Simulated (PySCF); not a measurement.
# C₃H₅BrSi: core binding energies at several levels of theory

Aim: compute the core binding energies of C₃H₅BrSi (`C#C[Si@@H](C)Br`) at several levels, and see how far they spread and what each costs.

Computed with PySCF 2.14.0, with density-fitted response routines of our own, on a single molecule in the gas phase. Atoms count from 0, in the outputs and in this text.

## Step 1: Starting geometry

10 atoms, charge 0, multiplicity 1; geometry from: GFN2-xTB. The atoms were then displaced at random by about 0.01 Å, so the start is not that level's minimum.

Bonds of the start (Å): C0–C1 1.22, C1–Si2 1.85, Si2–C3 1.84, Si2–Br4 2.25, C0–H5 1.04, Si2–H6 1.47, C3–H7 1.09, C3–H8 1.07, C3–H9 1.12.

## Step 2: Optimising the geometry at PBE0-D3(BJ)/def2-SVP

The job: settings as JSON, then the geometry in Å.

```
{"job": {"xc": "PBE0", "basis": "def2-SVP", "d3": "d3bj", "grid": 1, "shake": 0.01, "kind": "geom"}, "charge": 0, "multiplicity": 1}
C      2.496630     0.113170    -0.691040
C      1.479920     0.119220    -0.016710
Si    -0.041270     0.045470     1.040100
C     -1.561380     0.103630     0.000240
Br     0.045780    -1.949760     2.071080
H      3.336940     0.163330    -1.296900
H      0.045070     1.038400     2.115120
H     -1.651230     1.043580    -0.546000
H     -1.615260    -0.702540    -0.703040
H     -2.484770     0.004580     0.634860
```

Command:

```bash
$ OMP_NUM_THREADS=1 python probes_run.py task.json out
```

One launch serves the whole session: the jobs run in the order shown.

Log:

```text
step   0  E = -2979.92226414  max force = 0.034635
step   1  E = -2979.92205502  max force = 0.036341
step   2  E = -2979.92511947  max force = 0.008749
step   3  E = -2979.92588486  max force = 0.006548
step   4  E = -2979.92600588  max force = 0.001198
step   5  E = -2979.92602152  max force = 0.000529
step   6  E = -2979.92604058  max force = 0.000990
step   7  E = -2979.92605314  max force = 0.000802
step   8  E = -2979.92606723  max force = 0.000638
step   9  E = -2979.92607386  max force = 0.000347
optimisation converged
```

Wall time 63 s (1 thread of Arm Neoverse V1, shared host); peak memory 0.48 GiB.

Relaxation path: (the energy doesn't fall at every step)

| step | energy from step 0 (eV) | largest force component (eV/Å) |
| --- | --- | --- |
| 0 | 0.0000 | 1.7810 |
| 1 | 0.0057 | 1.8687 |
| 2 | -0.0777 | 0.4499 |
| 3 | -0.0985 | 0.3367 |
| 4 | -0.1018 | 0.0616 |
| 5 | -0.1022 | 0.0272 |
| 6 | -0.1028 | 0.0509 |
| 7 | -0.1031 | 0.0412 |
| 8 | -0.1035 | 0.0328 |
| 9 | -0.1037 | 0.0178 |

Close pairs (by a distance rule), those that changed most:

| bond | before (Å) | after (Å) | change (Å) |
| --- | --- | --- | --- |
| C0–H5 | 1.037 | 1.076 | +0.039 |
| C3–H8 | 1.071 | 1.100 | +0.029 |
| C3–H9 | 1.125 | 1.100 | -0.025 |
| C1–Si2 | 1.854 | 1.831 | -0.023 |
| Si2–H6 | 1.466 | 1.488 | +0.022 |
| Si2–C3 | 1.843 | 1.863 | +0.020 |
| Si2–Br4 | 2.248 | 2.235 | -0.013 |
| C3–H7 | 1.091 | 1.101 | +0.010 |

The final coordinates are the input of the step that follows.

| at the end point | value |
| --- | --- |
| point group (found at 0.08 Å tolerance) | C1 |
| rotational constants (GHz, main isotopes) | 3.543, 1.497, 1.130 |
| dipole moment (D) | 2.05 |

## Step 3: Core-electron binding energies: SCAN, X2C

The job: settings as JSON, then the geometry in Å.

```
{"job": {"kind": "xps"}, "charge": 0, "multiplicity": 1}
C      1.773021     0.908278    -1.480150
C      1.189296     0.515778    -0.487014
Si     0.288829    -0.072627     0.994552
C     -1.511797    -0.341416     0.600715
Br     1.193058    -2.006475     1.655181
H      2.292891     1.254679    -2.356135
H      0.490786     0.900921     2.101317
H     -1.964652     0.602061     0.257613
H     -1.616983    -1.091199    -0.197282
H     -2.054659    -0.694674     1.489862
```

Method: delta-SCF UKS SCAN, pcX-2 on the ionised atom, pcseg-1 elsewhere, spin-free X2C.

Log:

```text
ground state, core basis on atom 0 (C), 143 functions
  cycle   1  E = -3005.89184047  |g| = 5.46e-01
  cycle   2  E = -3005.84313791  |g| = 6.65e-01
  cycle   3  E = -3005.96347224  |g| = 1.83e-01
  cycle   4  E = -3005.97160277  |g| = 6.07e-02
  cycle   5  E = -3005.97260127  |g| = 1.12e-02
  cycle   6  E = -3005.97263997  |g| = 2.92e-03
  cycle   7  E = -3005.97263832  |g| = 1.59e-03
  cycle   8  E = -3005.97263895  |g| = 2.10e-04
  E(ground) = -3006.15439214 Eh
hole in C 1s of atom 0
  cycle   1  E = -2994.70715912  |g| = 1.50e+00
  cycle   2  E = -2989.66258990  |g| = 2.61e+00
  cycle   3  E = -2994.62602716  |g| = 9.63e-01
  cycle   4  E = -2994.99719347  |g| = 7.63e-01
  cycle   5  E = -2995.24052649  |g| = 3.20e-01
  cycle   6  E = -2995.28618080  |g| = 6.77e-02
  cycle   7  E = -2995.28896461  |g| = 3.12e-02
  cycle   8  E = -2995.28981795  |g| = 1.40e-02
  cycle   9  E = -2995.29010659  |g| = 8.51e-03
  cycle  10  E = -2995.29026992  |g| = 5.12e-03
  cycle  11  E = -2995.29033789  |g| = 2.90e-03
  cycle  12  E = -2995.29034970  |g| = 1.18e-03
  cycle  13  E = -2995.29035098  |g| = 4.36e-04
  E(ion) = -2995.47004768 Eh   <S^2> = 0.8589   hole on atom = 1.000   binding energy = 290.736 eV
ground state, core basis on atom 1 (C), 143 functions
  cycle   1  E = -3005.97328383  |g| = 6.52e-02
  cycle   2  E = -3005.97111915  |g| = 9.62e-02
  cycle   3  E = -3005.97288939  |g| = 5.04e-02
  cycle   4  E = -3005.97357238  |g| = 6.43e-03
  cycle   5  E = -3005.97358156  |g| = 8.09e-04
  cycle   6  E = -3005.97358310  |g| = 1.72e-04
  E(ground) = -3006.15528782 Eh
hole in C 1s of atom 1
  cycle   1  E = -2994.72416200  |g| = 1.51e+00
  cycle   2  E = -2988.91298096  |g| = 2.70e+00
  cycle   3  E = -2994.35309217  |g| = 1.08e+00
  cycle   4  E = -2995.14091647  |g| = 5.68e-01
  cycle   5  E = -2995.20890979  |g| = 4.20e-01
  cycle   6  E = -2995.29723328  |g| = 5.54e-02
  cycle   7  E = -2995.29961025  |g| = 2.62e-02
  cycle   8  E = -2995.30031283  |g| = 1.34e-02
  cycle   9  E = -2995.30073365  |g| = 8.26e-03
  cycle  10  E = -2995.30093064  |g| = 5.10e-03
  cycle  11  E = -2995.30099521  |g| = 2.82e-03
  cycle  12  E = -2995.30100940  |g| = 1.39e-03
  cycle  13  E = -2995.30100841  |g| = 4.97e-04
  E(ion) = -2995.48077788 Eh   <S^2> = 0.8670   hole on atom = 1.000   binding energy = 290.468 eV
ground state, core basis on atom 2 (Si), 154 functions
  cycle   1  E = -3006.06614006  |g| = 2.89e-01
  cycle   2  E = -3006.06435942  |g| = 9.41e-02
  cycle   3  E = -3006.05292624  |g| = 2.21e-01
  cycle   4  E = -3006.06647458  |g| = 1.99e-02
  cycle   5  E = -3006.06654807  |g| = 3.97e-03
  cycle   6  E = -3006.06655126  |g| = 4.96e-04
  E(ground) = -3006.20680438 Eh
hole in Si 1s of atom 2
  cycle   1  E = -2937.09465063  |g| = 4.35e+00
  cycle   2  E = -2936.44157175  |g| = 2.47e+00
  cycle   3  E = -2936.54425695  |g| = 1.55e+00
  cycle   4  E = -2937.83559799  |g| = 7.50e-01
  cycle   5  E = -2938.08059669  |g| = 3.71e-01
  cycle   6  E = -2938.15663440  |g| = 7.11e-02
  cycle   7  E = -2938.15938575  |g| = 3.10e-02
  cycle   8  E = -2938.16005779  |g| = 7.51e-03
  cycle   9  E = -2938.16008966  |g| = 1.82e-03
  cycle  10  E = -2938.16009228  |g| = 5.98e-04
  cycle  11  E = -2938.16009253  |g| = 2.89e-04
  E(ion) = -2938.30650683 Eh   <S^2> = 0.7525   hole on atom = 1.000   binding energy = 1847.661 eV
hole in Si 2p of atom 2
  cycle   1  E = -3001.75598436  |g| = 1.24e+00
  cycle   2  E = -3001.01106695  |g| = 1.54e+00
  cycle   3  E = -3001.72842997  |g| = 7.77e-01
  cycle   4  E = -3002.03355463  |g| = 3.20e-01
  cycle   5  E = -3002.08023092  |g| = 1.23e-01
  cycle   6  E = -3002.08908674  |g| = 2.27e-02
  cycle   7  E = -3002.08938246  |g| = 8.37e-03
  cycle   8  E = -3002.08942295  |g| = 2.47e-03
  cycle   9  E = -3002.08942797  |g| = 6.18e-04
  cycle  10  E = -3002.08942853  |g| = 1.83e-04
  E(ion) = -3002.23900865 Eh   <S^2> = 0.7520   hole on atom = 1.003   binding energy = 107.969 eV
  2p3/2 = 107.708 eV   2p1/2 = 108.335 eV
ground state, core basis on atom 3 (C), 143 functions
  cycle   1  E = -3005.96899528  |g| = 5.98e-02
  cycle   2  E = -3005.96894716  |g| = 2.61e-02
  cycle   3  E = -3005.96899828  |g| = 2.23e-02
  cycle   4  E = -3005.96911356  |g| = 8.99e-03
  cycle   5  E = -3005.96913647  |g| = 1.64e-03
  cycle   6  E = -3005.96913523  |g| = 2.57e-04
  E(ground) = -3006.15008040 Eh
hole in C 1s of atom 3
  cycle   1  E = -2994.72164712  |g| = 1.50e+00
  cycle   2  E = -2994.06147771  |g| = 1.78e+00
  cycle   3  E = -2995.19831708  |g| = 4.28e-01
  cycle   4  E = -2995.14396641  |g| = 4.97e-01
  cycle   5  E = -2995.28844027  |g| = 8.77e-02
  cycle   6  E = -2995.29202477  |g| = 3.08e-02
  cycle   7  E = -2995.29259070  |g| = 5.90e-03
  cycle   8  E = -2995.29261297  |g| = 2.77e-03
  cycle   9  E = -2995.29261739  |g| = 1.03e-03
  cycle  10  E = -2995.29261975  |g| = 4.80e-04
  E(ion) = -2995.47198626 Eh   <S^2> = 0.7669   hole on atom = 1.000   binding energy = 290.566 eV
```

Run time: 31 s. Hardware: 1 thread of Arm Neoverse V1, shared host; peak memory 0.5 GiB.

Binding energies by hole, beside the orbital energy of the ground state; the difference holds orbital relaxation and, for a density functional, its self-interaction error:

| hole | stands for | environment | ΔSCF (eV; 2p as the shell's mean) | −ε (eV) | ⟨S²⟩ |
| --- | --- | --- | --- | --- | --- |
| C1s on C0 | C0 | terminal alkyne carbon | 290.74 (doubtful) | 274.2 | 0.859 |
| C1s on C1 | C1 | alkyne carbon | 290.47 (doubtful) | 273.7 | 0.867 |
| Si1s on Si2 | Si2 | silicon bonded to 2 C, Br, H | 1847.66 | 1794.6 | 0.752 |
| Si2p on Si2 | Si2 | silicon bonded to 2 C, Br, H | 107.92 | 97.3 | 0.752 |
| C1s on C3 | C3 | methyl carbon bonded to Si | 290.57 | 273.7 | 0.767 |

Doubtful: the ion did not converge, its hole moved, or its ⟨S²⟩ is well above 0.75.

With the spin-orbit splitting: Si2 2p3/2 107.71, 2p1/2 108.33 eV. The table gives each 2p level as the mean over the whole 2p shell (two parts 2p3/2, one part 2p1/2), which differs a little from the single hole in the log.

## Step 4: X-ray photoelectron lines: B3LYP, X2C

Same as in step 3 but for these lines:

```diff
@@ -1,2 +1,2 @@
-{"job": {"kind": "xps"}, "charge": 0, "multiplicity": 1}
+{"job": {"kind": "xps", "xc": "B3LYP"}, "charge": 0, "multiplicity": 1}
 C      1.773021     0.908278    -1.480150
```

With the program's defaults for keys left out, this is: delta-SCF UKS B3LYP, pcX-2 on the ionised atom, pcseg-1 elsewhere, spin-free X2C.

Log:

```text
ground state, core basis on atom 0 (C), 143 functions
  cycle   1  E = -3006.05659039  |g| = 4.77e-01
  cycle   2  E = -3006.04289098  |g| = 5.18e-01
  cycle   3  E = -3006.11736733  |g| = 5.32e-02
  cycle   4  E = -3006.11745499  |g| = 5.10e-02
  cycle   5  E = -3006.11810067  |g| = 9.43e-03
  cycle   6  E = -3006.11812660  |g| = 1.48e-03
  cycle   7  E = -3006.11812450  |g| = 5.27e-04
  cycle   8  E = -3006.11812505  |g| = 6.26e-05
  E(ground) = -3006.12090722 Eh
hole in C 1s of atom 0
  cycle   1  E = -2994.85586150  |g| = 1.51e+00
  cycle   2  E = -2990.16413883  |g| = 2.67e+00
  cycle   3  E = -2994.92259571  |g| = 8.58e-01
  cycle   4  E = -2995.21848644  |g| = 6.62e-01
  cycle   5  E = -2995.39674860  |g| = 2.60e-01
  cycle   6  E = -2995.42631972  |g| = 4.61e-02
  cycle   7  E = -2995.42748461  |g| = 1.91e-02
  cycle   8  E = -2995.42777026  |g| = 7.26e-03
  cycle   9  E = -2995.42782503  |g| = 3.40e-03
  cycle  10  E = -2995.42785042  |g| = 1.91e-03
  cycle  11  E = -2995.42786182  |g| = 1.09e-03
  cycle  12  E = -2995.42786304  |g| = 2.37e-04
  E(ion) = -2995.43061324 Eh   <S^2> = 0.7867   hole on atom = 1.000   binding energy = 290.898 eV
ground state, core basis on atom 1 (C), 143 functions
  cycle   1  E = -3006.11869422  |g| = 4.59e-02
  cycle   2  E = -3006.11810201  |g| = 5.29e-02
  cycle   3  E = -3006.11854946  |g| = 3.24e-02
  cycle   4  E = -3006.11881675  |g| = 3.24e-03
  cycle   5  E = -3006.11881999  |g| = 1.38e-04
  E(ground) = -3006.12161581 Eh
hole in C 1s of atom 1
  cycle   1  E = -2994.87466134  |g| = 1.51e+00
  cycle   2  E = -2991.90947976  |g| = 2.50e+00
  cycle   3  E = -2995.14968172  |g| = 6.24e-01
  cycle   4  E = -2995.27845675  |g| = 5.99e-01
  cycle   5  E = -2995.42276175  |g| = 1.86e-01
  cycle   6  E = -2995.43831735  |g| = 4.57e-02
  cycle   7  E = -2995.43956411  |g| = 1.33e-02
  cycle   8  E = -2995.43974387  |g| = 5.06e-03
  cycle   9  E = -2995.43980152  |g| = 3.25e-03
  cycle  10  E = -2995.43983770  |g| = 2.04e-03
  cycle  11  E = -2995.43984783  |g| = 6.98e-04
  cycle  12  E = -2995.43984851  |g| = 1.28e-04
  E(ion) = -2995.44263068 Eh   <S^2> = 0.7869   hole on atom = 1.000   binding energy = 290.590 eV
ground state, core basis on atom 2 (Si), 154 functions
  cycle   1  E = -3006.18403638  |g| = 1.66e-01
  cycle   2  E = -3006.18411117  |g| = 4.23e-02
  cycle   3  E = -3006.18418029  |g| = 2.68e-02
  cycle   4  E = -3006.18432754  |g| = 5.62e-03
  cycle   5  E = -3006.18433355  |g| = 2.23e-03
  cycle   6  E = -3006.18433744  |g| = 2.86e-04
  E(ground) = -3006.18784422 Eh
hole in Si 1s of atom 2
  cycle   1  E = -2937.25038463  |g| = 4.39e+00
  cycle   2  E = -2937.00518807  |g| = 2.29e+00
  cycle   3  E = -2937.30522519  |g| = 1.29e+00
  cycle   4  E = -2938.10808042  |g| = 6.43e-01
  cycle   5  E = -2938.29709619  |g| = 2.63e-01
  cycle   6  E = -2938.33366150  |g| = 3.92e-02
  cycle   7  E = -2938.33450270  |g| = 1.42e-02
  cycle   8  E = -2938.33462526  |g| = 3.00e-03
  cycle   9  E = -2938.33462959  |g| = 5.40e-04
  cycle  10  E = -2938.33463020  |g| = 1.53e-04
  E(ion) = -2938.33812066 Eh   <S^2> = 0.7518   hole on atom = 1.000   binding energy = 1846.285 eV
hole in Si 2p of atom 2
  cycle   1  E = -3001.88110776  |g| = 1.24e+00
  cycle   2  E = -3001.44018181  |g| = 1.36e+00
  cycle   3  E = -3002.00846362  |g| = 6.07e-01
  cycle   4  E = -3002.19009321  |g| = 2.33e-01
  cycle   5  E = -3002.21407610  |g| = 8.48e-02
  cycle   6  E = -3002.21808023  |g| = 1.17e-02
  cycle   7  E = -3002.21815809  |g| = 3.13e-03
  cycle   8  E = -3002.21816588  |g| = 6.92e-04
  cycle   9  E = -3002.21816529  |g| = 2.01e-04
  E(ion) = -3002.22168686 Eh   <S^2> = 0.7527   hole on atom = 1.002   binding energy = 107.925 eV
  2p3/2 = 107.655 eV   2p1/2 = 108.278 eV
ground state, core basis on atom 3 (C), 143 functions
  cycle   1  E = -3006.11468190  |g| = 4.30e-02
  cycle   2  E = -3006.11465091  |g| = 1.84e-02
  cycle   3  E = -3006.11464591  |g| = 1.90e-02
  cycle   4  E = -3006.11473386  |g| = 7.58e-03
  cycle   5  E = -3006.11475461  |g| = 6.03e-04
  cycle   6  E = -3006.11474936  |g| = 9.67e-05
  E(ground) = -3006.11764757 Eh
hole in C 1s of atom 3
  cycle   1  E = -2994.87148375  |g| = 1.51e+00
  cycle   2  E = -2994.37491938  |g| = 1.70e+00
  cycle   3  E = -2995.38691154  |g| = 3.13e-01
  cycle   4  E = -2995.38084348  |g| = 3.10e-01
  cycle   5  E = -2995.43304840  |g| = 5.17e-02
  cycle   6  E = -2995.43431815  |g| = 1.53e-02
  cycle   7  E = -2995.43446386  |g| = 2.25e-03
  cycle   8  E = -2995.43446897  |g| = 1.05e-03
  cycle   9  E = -2995.43447140  |g| = 4.78e-04
  E(ion) = -2995.43727947 Eh   <S^2> = 0.7596   hole on atom = 1.000   binding energy = 290.628 eV
```

Wall time 46 s (1 thread of Arm Neoverse V1, shared host); peak memory 0.58 GiB.

Binding energies by hole, beside the orbital energy of the ground state; the difference holds orbital relaxation and, for a density functional, its self-interaction error:

| hole | stands for | environment | ΔSCF (eV; 2p as the shell's mean) | −ε (eV) | ⟨S²⟩ |
| --- | --- | --- | --- | --- | --- |
| C1s on C0 | C0 | terminal alkyne carbon | 290.90 | 277.5 | 0.787 |
| C1s on C1 | C1 | alkyne carbon | 290.59 | 277.0 | 0.787 |
| Si1s on Si2 | Si2 | silicon bonded to 2 C, Br, H | 1846.29 | 1804.2 | 0.752 |
| Si2p on Si2 | Si2 | silicon bonded to 2 C, Br, H | 107.86 | 99.9 | 0.753 |
| C1s on C3 | C3 | methyl carbon bonded to Si | 290.63 | 277.0 | 0.760 |

With the spin-orbit splitting: Si2 2p3/2 107.65, 2p1/2 108.28 eV. The table gives each 2p level as the mean over the whole 2p shell (two parts 2p3/2, one part 2p1/2), which differs a little from the single hole in the log.

## Step 5: Core holes by ΔSCF: PBE0, X2C

Same as in step 4 but for these lines:

```diff
@@ -1,2 +1,2 @@
-{"job": {"kind": "xps", "xc": "B3LYP"}, "charge": 0, "multiplicity": 1}
+{"job": {"kind": "xps", "xc": "PBE0"}, "charge": 0, "multiplicity": 1}
 C      1.773021     0.908278    -1.480150
```

Level: delta-SCF UKS PBE0, pcX-2 on the ionised atom, pcseg-1 elsewhere, spin-free X2C.

Log:

```text
ground state, core basis on atom 0 (C), 143 functions
  cycle   1  E = -3005.43950845  |g| = 4.27e-01
  cycle   2  E = -3005.43945845  |g| = 4.20e-01
  cycle   3  E = -3005.48811375  |g| = 5.06e-02
  cycle   4  E = -3005.48825146  |g| = 4.53e-02
  cycle   5  E = -3005.48876616  |g| = 7.32e-03
  cycle   6  E = -3005.48878143  |g| = 1.10e-03
  cycle   7  E = -3005.48878197  |g| = 3.76e-04
  E(ground) = -3005.49091489 Eh
hole in C 1s of atom 0
  cycle   1  E = -2994.24530698  |g| = 1.51e+00
  cycle   2  E = -2990.35631645  |g| = 2.60e+00
  cycle   3  E = -2994.43592580  |g| = 7.49e-01
  cycle   4  E = -2994.64543186  |g| = 6.06e-01
  cycle   5  E = -2994.79608040  |g| = 2.16e-01
  cycle   6  E = -2994.81711762  |g| = 3.26e-02
  cycle   7  E = -2994.81780764  |g| = 1.36e-02
  cycle   8  E = -2994.81801055  |g| = 6.98e-03
  cycle   9  E = -2994.81808987  |g| = 4.07e-03
  cycle  10  E = -2994.81815503  |g| = 2.21e-03
  cycle  11  E = -2994.81817343  |g| = 9.96e-04
  cycle  12  E = -2994.81817356  |g| = 2.04e-04
  E(ion) = -2994.82027937 Eh   <S^2> = 0.8067   hole on atom = 1.000   binding energy = 290.363 eV
ground state, core basis on atom 1 (C), 143 functions
  cycle   1  E = -3005.48975856  |g| = 6.20e-02
  cycle   2  E = -3005.48912019  |g| = 5.53e-02
  cycle   3  E = -3005.48936525  |g| = 4.60e-02
  cycle   4  E = -3005.48990885  |g| = 7.91e-04
  cycle   5  E = -3005.48991048  |g| = 1.10e-04
  E(ground) = -3005.49205234 Eh
hole in C 1s of atom 1
  cycle   1  E = -2994.26262135  |g| = 1.52e+00
  cycle   2  E = -2993.38377471  |g| = 1.89e+00
  cycle   3  E = -2994.66525675  |g| = 5.96e-01
  cycle   4  E = -2994.78506127  |g| = 2.84e-01
  cycle   5  E = -2994.82670577  |g| = 5.58e-02
  cycle   6  E = -2994.82871117  |g| = 1.53e-02
  cycle   7  E = -2994.82898605  |g| = 7.88e-03
  cycle   8  E = -2994.82916917  |g| = 5.12e-03
  cycle   9  E = -2994.82930665  |g| = 1.88e-03
  cycle  10  E = -2994.82931733  |g| = 6.28e-04
  cycle  11  E = -2994.82931669  |g| = 1.66e-04
  E(ion) = -2994.83143647 Eh   <S^2> = 0.8081   hole on atom = 1.000   binding energy = 290.090 eV
ground state, core basis on atom 2 (Si), 154 functions
  cycle   1  E = -3005.55450126  |g| = 2.10e-01
  cycle   2  E = -3005.55454622  |g| = 3.46e-02
  cycle   3  E = -3005.55455510  |g| = 2.86e-02
  cycle   4  E = -3005.55473178  |g| = 7.77e-03
  cycle   5  E = -3005.55473984  |g| = 2.48e-03
  cycle   6  E = -3005.55474123  |g| = 1.90e-04
  E(ground) = -3005.55750687 Eh
hole in Si 1s of atom 2
  cycle   1  E = -2936.65084408  |g| = 4.39e+00
  cycle   2  E = -2936.62129540  |g| = 2.12e+00
  cycle   3  E = -2936.91519230  |g| = 1.16e+00
  cycle   4  E = -2937.56730593  |g| = 5.56e-01
  cycle   5  E = -2937.71063654  |g| = 2.09e-01
  cycle   6  E = -2937.73372723  |g| = 2.84e-02
  cycle   7  E = -2937.73417028  |g| = 9.46e-03
  cycle   8  E = -2937.73422610  |g| = 2.05e-03
  cycle   9  E = -2937.73422912  |g| = 3.98e-04
  E(ion) = -2937.73698118 Eh   <S^2> = 0.7519   hole on atom = 1.000   binding energy = 1845.491 eV
hole in Si 2p of atom 2
  cycle   1  E = -3001.26368864  |g| = 1.23e+00
  cycle   2  E = -3000.94573578  |g| = 1.24e+00
  cycle   3  E = -3001.42575494  |g| = 5.53e-01
  cycle   4  E = -3001.57920986  |g| = 1.98e-01
  cycle   5  E = -3001.59671165  |g| = 6.88e-02
  cycle   6  E = -3001.59934787  |g| = 8.73e-03
  cycle   7  E = -3001.59939009  |g| = 2.31e-03
  cycle   8  E = -3001.59939386  |g| = 6.65e-04
  cycle   9  E = -3001.59939447  |g| = 2.19e-04
  E(ion) = -3001.60217214 Eh   <S^2> = 0.7534   hole on atom = 1.002   binding energy = 107.630 eV
  2p3/2 = 107.363 eV   2p1/2 = 107.984 eV
ground state, core basis on atom 3 (C), 143 functions
  cycle   1  E = -3005.48529757  |g| = 5.77e-02
  cycle   2  E = -3005.48529961  |g| = 1.13e-02
  cycle   3  E = -3005.48529074  |g| = 1.25e-02
  cycle   4  E = -3005.48533422  |g| = 2.43e-03
  cycle   5  E = -3005.48533447  |g| = 4.50e-04
  E(ground) = -3005.48755291 Eh
hole in C 1s of atom 3
  cycle   1  E = -2994.26121299  |g| = 1.51e+00
  cycle   2  E = -2993.90889233  |g| = 1.58e+00
  cycle   3  E = -2994.78440502  |g| = 2.88e-01
  cycle   4  E = -2994.78825125  |g| = 2.55e-01
  cycle   5  E = -2994.82321885  |g| = 4.25e-02
  cycle   6  E = -2994.82408513  |g| = 1.21e-02
  cycle   7  E = -2994.82417833  |g| = 2.14e-03
  cycle   8  E = -2994.82418266  |g| = 9.77e-04
  cycle   9  E = -2994.82418408  |g| = 4.46e-04
  E(ion) = -2994.82633508 Eh   <S^2> = 0.7626   hole on atom = 1.000   binding energy = 290.107 eV
```

Run time: 44 s. Hardware: 1 thread of Arm Neoverse V1, shared host; peak memory 0.58 GiB.

Binding energies by hole, beside the orbital energy of the ground state; the difference holds orbital relaxation and, for a density functional, its self-interaction error:

| hole | stands for | environment | ΔSCF (eV; 2p as the shell's mean) | −ε (eV) | ⟨S²⟩ |
| --- | --- | --- | --- | --- | --- |
| C1s on C0 | C0 | terminal alkyne carbon | 290.36 | 279.0 | 0.807 |
| C1s on C1 | C1 | alkyne carbon | 290.09 | 278.5 | 0.808 |
| Si1s on Si2 | Si2 | silicon bonded to 2 C, Br, H | 1845.49 | 1807.9 | 0.752 |
| Si2p on Si2 | Si2 | silicon bonded to 2 C, Br, H | 107.57 | 100.7 | 0.753 |
| C1s on C3 | C3 | methyl carbon bonded to Si | 290.11 | 278.4 | 0.763 |

With the spin-orbit splitting: Si2 2p3/2 107.36, 2p1/2 107.98 eV. The table gives each 2p level as the mean over the whole 2p shell (two parts 2p3/2, one part 2p1/2), which differs a little from the single hole in the log.

[end of part 1 of 3]
